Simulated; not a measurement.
## CH3AlClFO, SMILES C[O][Al]([F])[Cl]: energies of removing a hydrogen, step by step

Computed with the program's Python interface.

At the Python prompt:
```pycon
>>> import dft as az
>>> def energy(molecule, charge=0, unpaired=0):
...     calc = molecule.calculation().basis(gaussian="cc-pVDZ").functional("PBE0", dispersion="d4")
...     if charge:
...         calc = calc.charge(charge)
...     if unpaired:
...         calc = calc.spin("collinear", total=unpaired)
...     report = calc.run().report
...     if report["published_state_doubts"]:
...         print("  doubts:", report["published_state_doubts"])
...     return report["free_energy_ev"]
...
>>> def without(molecule, index):
...     rest = az.Crystal.molecule()
...     for i, site in enumerate(molecule.cartesian_sites):
...         if i != index:
...             rest = rest.atom(site.symbol, site.position_ang)
...     return rest
...
>>> molecule = (
...     az.Crystal.molecule()
...     .atom("C", (-0.488, -0.3722, 1.0817))
...     .atom("O", (0.757, 0.0467, 0.6868))
...     .atom("Al", (0.7845, 0.308, -1.1621))
...     .atom("F", (1.2816, -1.0619, -2.2421))
...     .atom("Cl", (0.3492, 2.2843, -2.0167))
...     .atom("H", (-0.5507, -0.4599, 2.1678))
...     .atom("H", (-0.8049, -1.2898, 0.6035))
...     .atom("H", (-1.2366, 0.4878, 0.8253))
... )
>>> whole = energy(molecule, 0)
>>> hydrogen = energy(az.Crystal.molecule().atom("H", (0, 0, 0)), 0, 1)
>>> print(f"E(molecule) = {whole:.5f} eV, E(H) = {hydrogen:.5f} eV")
E(molecule) = -24960.27945 eV, E(H) = -13.61358 eV
>>> for index in [7]:
...     radical = energy(without(molecule, index), 0, 1)
...     print(f"H{index}: homolysis {23.060548 * (radical + hydrogen - whole):.1f} kcal/mol")
...     anion = energy(without(molecule, index), -1)
...     print(f"H{index}: loss of a proton {23.060548 * (anion - whole):.1f} kcal/mol")
...
H7: homolysis 95.8 kcal/mol
H7: loss of a proton 414.5 kcal/mol
```

Total energies depend on the basis set; only differences at equal settings carry meaning. The geometry is a force-field or estimated start, not a minimum of this method, and the basis set is short of its limit. All parts are taken at fixed geometry, without zero-point energy. Anions want diffuse functions, which this basis lacks. Wall time of the script: 12 s on 1 thread of Arm Neoverse V2, with other jobs on the host, peak memory 0.3 GiB.
